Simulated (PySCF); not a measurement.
# C₆H₇AlO₂: a tour of settings, part 2 of 2

PySCF 2.14.0. Atoms count from 0. The steps go on from the part before.

## (6) TDDFT and polarisability: PBE0/STO-3G

The job: settings as JSON, then the geometry in Å.

```
{"job": {"kind": "uv", "xc": "PBE0", "basis": "STO-3G", "nstates": 25, "ntriplets": 2, "tda": false}, "charge": 0, "multiplicity": 1}
C      3.822819    -0.450636     0.756998
C      2.506147    -0.353475     0.158056
C      1.405576    -0.272300    -0.349737
Al    -0.344882    -0.130951    -1.187822
O     -1.173734     1.377294    -0.568188
C     -2.127469     1.517254     0.247673
C     -2.819471     0.466928     0.836592
C     -2.463264    -0.841070     0.535041
O     -1.535699    -1.164687    -0.258527
H      3.813207    -1.179456     1.568207
H      4.551525    -0.764669     0.008829
H      4.125444     0.517813     1.157062
H     -0.702360    -0.261914    -2.672647
H     -2.420485     2.546445     0.494683
H     -3.625229     0.663627     1.521338
H     -3.019723    -1.661259     1.008514
```

With the program's defaults for keys left out, this is: TDDFT PBE0/STO-3G, vertical, gas phase, core orbitals frozen in the response.

Output:

```text
coarse grid: 14656 points
cycle   1  E = -617.2203060960  dE =  1.632e+00  |g| = 8.718e-01  |ddm| = 5.509e+00
cycle   2  E = -616.4686433266  dE =  7.517e-01  |g| = 1.960e+00  |ddm| = 3.004e+00
cycle   3  E = -617.4692123134  dE = -1.001e+00  |g| = 1.910e-01  |ddm| = 2.059e+00
cycle   4  E = -617.4785419372  dE = -9.330e-03  |g| = 8.307e-02  |ddm| = 3.230e-01
cycle   5  E = -617.4802113192  dE = -1.669e-03  |g| = 3.399e-02  |ddm| = 1.060e-01
cycle   6  E = -617.4805071079  dE = -2.958e-04  |g| = 9.673e-03  |ddm| = 4.133e-02
cycle   7  E = -617.4805332630  dE = -2.616e-05  |g| = 5.596e-04  |ddm| = 1.066e-02
cycle   8  E = -617.4805333561  dE = -9.309e-08  |g| = 6.354e-05  |ddm| = 8.346e-04
final grid: 139160 points
cycle   9  E = -617.4228871105  dE =  5.542e-06  |g| = 9.146e-03  |ddm| = 1.987e-02
cycle  10  E = -617.4228376604  dE =  4.945e-05  |g| = 1.592e-02  |ddm| = 2.820e-02
cycle  11  E = -617.4229105004  dE = -7.284e-05  |g| = 1.207e-03  |ddm| = 1.873e-02
cycle  12  E = -617.4229108622  dE = -3.618e-07  |g| = 4.966e-04  |ddm| = 1.645e-03
cycle  13  E = -617.4229109269  dE = -6.472e-08  |g| = 8.115e-05  |ddm| = 5.301e-04
cycle  14  E = -617.4229109287  dE = -1.796e-09  |g| = 1.918e-05  |ddm| = 1.101e-04
cycle  15  E = -617.4229109288  dE = -1.219e-10  |g| = 5.221e-06  |ddm| = 3.202e-05
converged SCF energy = -617.4229109288

Static polarisability (au): isotropic 48.832, principal 35.816 43.648 67.032

Singlet excitations
state   eV       nm        f      main configurations
  1   4.2272    293.3   0.00041   H-3->L 0.92
  2   4.7245    262.4   0.00000   H-1->L 0.97
  3   4.8295    256.7   0.00394   H-2->L 0.93
  4   5.4121    229.1   0.11358   H->L 0.87, H-4->L 0.09
  5   5.7970    213.9   0.00729   H-4->L 0.52, H-5->L 0.40
  6   6.9161    179.3   0.08162   H-5->L 0.56, H-4->L 0.36
  7   7.6996    161.0   0.00009   H-1->L+2 0.73, H-2->L+3 0.21
  8   8.0879    153.3   0.00547   H-6->L 0.96
  9   8.2436    150.4   0.00355   H-2->L+2 0.54, H-1->L+3 0.41
 10   8.3040    149.3   0.00009   H-2->L+3 0.73, H-1->L+2 0.21
 11   8.5644    144.8   0.00020   H-3->L+1 0.86, H-2->L+1 0.10
 12   8.8438    140.2   0.00183   H-1->L+1 0.94
 13   8.9253    138.9   0.00083   H-2->L+1 0.53, H->L+2 0.34
 14   8.9743    138.2   0.00026   H->L+2 0.60, H-2->L+1 0.32
 15   8.9961    137.8   0.03654   H->L+1 0.65, H-7->L 0.29
 16   9.5798    129.4   0.01225   H->L+3 0.93
 17   9.7369    127.3   0.05801   H-3->L+2 0.96
 18  10.1145    122.6   0.01100   H-4->L+1 0.57, H-5->L+1 0.31
 19  10.3000    120.4   0.13443   H-12->L 0.68, H-7->L 0.17
 20  10.3417    119.9   0.41198   H-7->L 0.39, H-12->L 0.23, H->L+1 0.15
 21  10.3847    119.4   0.01621   H-3->L+3 0.72, H-11->L 0.19
 22  10.4135    119.1   0.00352   H-11->L 0.60, H-3->L+3 0.22, H-13->L 0.14
 23  10.7264    115.6   0.00618   H-2->L+4 0.65, H-5->L+2 0.15
 24  10.7461    115.4   0.00035   H->L+4 0.45, H-1->L+4 0.40
 25  10.7971    114.8   0.01099   H-8->L 0.68, H-4->L+2 0.11

Triplet excitations (Tamm-Dancoff, eV): 2.9207 3.6931
```

Wall time 17 s (1 thread of Arm Neoverse V1, shared host); peak memory 0.49 GiB.

The orbitals next to the gap, with their largest atomic shares:

```
orbital     eV                       atoms
 HOMO−3  -5.37    O8 38 %, O4 38 %, C6 8 %
 HOMO−2  -4.71            C2 48 %, C1 44 %
 HOMO−1  -4.66            C2 46 %, C1 43 %
   HOMO  -4.56   C6 38 %, O8 23 %, O4 23 %
   LUMO   0.97   C5 30 %, C7 30 %, O8 20 %
 LUMO+1   5.00   C6 40 %, C7 23 %, C5 23 %
 LUMO+2   5.49  C1 35 %, C2 29 %, Al3 24 %
```

With each of the 25 states as a Gaussian band of 0.4 eV half-width at 1/e, the curve within the window shown has maxima at 229 nm (ε 4,700), 180 nm (ε 3,300), 120 nm (ε 24,000) L/(mol cm). Beyond the last state computed it falls off for lack of states. The curve at chosen wavelengths:

nm, ε (L/mol/cm) and a bar:
```
      112        976 #
      121      23249 ##############################
      130       3233 ####
      140       1529 ##
      149        414 #
      158        236 
      167        629 #
      176       2927 ####
      186       2305 ###
      195        556 #
      204        489 #
      213       1853 ##
      222       3990 #####
      232       4605 ######
      241       3103 ####
      250       1464 ##
      259        577 #
      268        232 
      278         98 
      287         51 
      296         30 
      305         19 
      314         12 
      324          7 
      333          4 
      342          2
```

Leading natural transition orbitals of singlet state 20: the hole lies on O4, O8 about 24 % each; C5, C7 about 17 % each; H13, H15 about 7 % each; the particle on C5, C7 about 27 % each; O4, O8 about 19 % each.

Leading natural transition orbitals of singlet state 1: the hole lies on O4, O8 about 38 % each; C6 6 %; the particle on C5, C7 about 27 % each; O4, O8 about 19 % each.

Further results of this job:

```
           property  computed
  dipole moment (D)      2.18
polarisability (Å³)      7.24
 HOMO–LUMO gap (eV)      5.53
      −ε(HOMO) (eV)      4.56
```

The fields below are evaluated on a grid from the run's orbitals.

Frontier orbitals at PBE0/STO-3G, with the share of their density that lies nearest to each atom:

```
orbital  energy (eV)                                         lies on
   HOMO        -4.56                 C6 34 %; O4, O8 about 22 % each
   LUMO         0.97  C5, C7 about 27 % each; O4, O8 about 19 % each
```

ELF in a plane through or near 7 of the atoms.

Values, 10 rows by 14 columns:
```
0.00 0.00 0.00 0.00 0.00 0.00 0.00 0.00 0.00 0.00 0.00 0.00 0.00 0.00
0.00 0.00 0.00 0.00 0.00 0.00 0.00 0.00 0.00 0.00 0.00 0.00 0.00 0.00
0.00 0.00 0.00 0.00 0.00 0.00 0.00 0.00 0.00 0.00 0.01 0.00 0.00 0.00
0.00 0.00 0.04 0.23 0.04 0.00 0.00 0.00 0.03 0.35 0.97 0.92 0.00 0.00
0.00 0.00 0.31 0.27 0.60 0.71 0.21 0.00 0.11 0.41 0.74 0.60 0.00 0.00
0.00 0.05 1.00 0.83 0.49 0.69 0.82 0.32 0.02 0.30 0.65 0.01 0.00 0.00
0.00 0.00 0.93 0.11 0.36 0.72 0.87 0.80 0.20 0.00 0.00 0.00 0.00 0.00
0.00 0.00 0.00 0.00 0.00 0.01 0.16 0.97 0.97 0.05 0.00 0.00 0.00 0.00
0.00 0.00 0.00 0.00 0.00 0.00 0.02 0.98 0.97 0.00 0.00 0.00 0.00 0.00
0.00 0.00 0.00 0.00 0.00 0.00 0.00 0.00 0.00 0.00 0.00 0.00 0.00 0.00
```
The map spans 14.4 Å across and 10.9 Å up, centred on the molecule. Atoms in the plane (x, y in Å): C0 (-3.9, 0.4), C1 (-2.5, -0.1), C2 (-1.4, -0.6), Al3 (0.4, -1.4), C6 (2.8, 0.7), H10 (-4.6, -0.4), H14 (3.6, 1.4).

log10 of the density (e/Å³) in the same plane.

Values, 10 rows by 14 columns:
```
-4.0 -4.0 -4.0 -4.0 -4.0 -4.0 -4.0 -4.0 -4.0 -4.0 -4.0 -4.0 -4.0 -4.0
-4.0 -4.0 -4.0 -4.0 -4.0 -4.0 -4.0 -4.0 -4.0 -4.0 -4.0 -4.0 -4.0 -4.0
-4.0 -4.0 -4.0 -3.7 -4.0 -4.0 -4.0 -4.0 -4.0 -3.5 -2.9 -3.5 -4.0 -4.0
-4.0 -4.0 -2.1 -1.3 -1.9 -3.2 -4.0 -4.0 -2.3 -1.2 -0.6 -1.7 -3.7 -4.0
-4.0 -3.1 -0.9  0.3 -0.2 -0.7 -1.6 -2.5 -1.2  0.2  0.1 -1.6 -3.6 -4.0
-4.0 -2.7 -0.3  0.1  0.2  0.3 -0.1 -1.0 -1.0 -0.5 -0.7 -2.5 -4.0 -4.0
-4.0 -3.3 -1.7 -1.7 -1.2 -0.4 -0.3  1.5 -0.8 -2.0 -2.7 -4.0 -4.0 -4.0
-4.0 -4.0 -4.0 -4.0 -3.6 -2.5 -1.6 -0.5 -0.8 -2.5 -4.0 -4.0 -4.0 -4.0
-4.0 -4.0 -4.0 -4.0 -4.0 -4.0 -2.8 -1.5 -1.7 -3.2 -4.0 -4.0 -4.0 -4.0
-4.0 -4.0 -4.0 -4.0 -4.0 -4.0 -4.0 -3.7 -3.8 -4.0 -4.0 -4.0 -4.0 -4.0
```
The map spans 14.4 Å across and 10.9 Å up, centred on the molecule. Atoms in the plane (x, y in Å): C0 (-3.9, 0.4), C1 (-2.5, -0.1), C2 (-1.4, -0.6), Al3 (0.4, -1.4), C6 (2.8, 0.7), H10 (-4.6, -0.4), H14 (3.6, 1.4).

On the surface of density 0.002 e/bohr³ the electrostatic potential runs from -1.23 V near C1 to 1.60 V near Al3.

## (7) Run by run: NMR shifts

Shifts (ppm) of some atoms, chosen among heavy atoms and hydrogens apart, means over like atoms, with basis size and wall time:

```
             run     C5     C6     C1     C2   H13   H12     O4  functions  time
LC-wPBE/pcSseg-0  208.8  118.7  117.4  103.5  9.40  4.77  322.8         99  19 s
  B97-2/pcSseg-1  186.5  107.4  107.4   92.0  8.45  3.85  308.5        195  18 s
```

## (8) Results

The summary covers parts 1 to 2.

```
                                                                  quantity                                            value
                                 largest coupling of the table (KT3/6-31G)                       ¹J(Al,H) Al3–H12, 335.5 Hz
¹³C shifts against TMS (LC-wPBE/pcSseg-0, means over atoms taken as alike)              208.8, 118.7, 117.4, 103.5, 7.5 ppm
 ¹H shifts against TMS (LC-wPBE/pcSseg-0, means over atoms taken as alike)                       9.40, 5.97, 4.77, 1.86 ppm
¹⁷O shifts against H2O (LC-wPBE/pcSseg-0, means over atoms taken as alike)                                        322.8 ppm
                                       shieldings of Al (LC-wPBE/pcSseg-0)                                    Al3 469.6 ppm
                                              lowest singlet (PBE0/STO-3G)                      4.23 eV (293 nm), f = 0.000
                                  brightest single state of those computed                    state 20, 10.34 eV, f = 0.412
                                                            lowest triplet                                          2.92 eV
potential on the surface of density 0.002 e/bohr³, 1st and 99th percentile                               -1.23 V and 1.60 V
                            range of the shift of C5 (with its like atoms)                               186.5 to 208.8 ppm
                                             property runs in this session  5, of which 1 failed and 1 gave unsound results
```

A minimal basis gives no usable values, so read them as a test of settings alone. Of the pairs tabulated at KT3/6-31G, Al3–H12 couples most strongly (335.5 Hz; Fermi contact 337.0 Hz). Couplings across rotatable bonds belong to this one conformer; where others are populated, the observed values are averages. At LC-wPBE/pcSseg-0: The widest tensor belongs to O4, O8: span 661 ppm, with a paramagnetic part of -391 ppm. The first singlet state (HOMO−3→LUMO 0.92) lies at 4.23 eV and is dark; of the 25 states computed, the strongest absorption comes from state 20 at 10.34 eV. The lowest triplet lies 1.31 eV below the lowest singlet (triplets in Tamm-Dancoff, singlets in full TDDFT). At PBE0/STO-3G, states above −ε(HOMO) (4.56 eV) lie where TDDFT describes them poorly and they hang on the basis; the brightest is among them. The basis of PBE0/STO-3G has no diffuse functions, so Rydberg states are missing and the high states are unreliable. Among the atoms with a shift in every run: Across the 2 runs the shift of C5 (with its like atoms) moves most, between 186.5 (B97-2/pcSseg-1) and 208.8 ppm (LC-wPBE/pcSseg-0). Part of that comes from the computed reference. Couplings from bases without tight functions are rough.
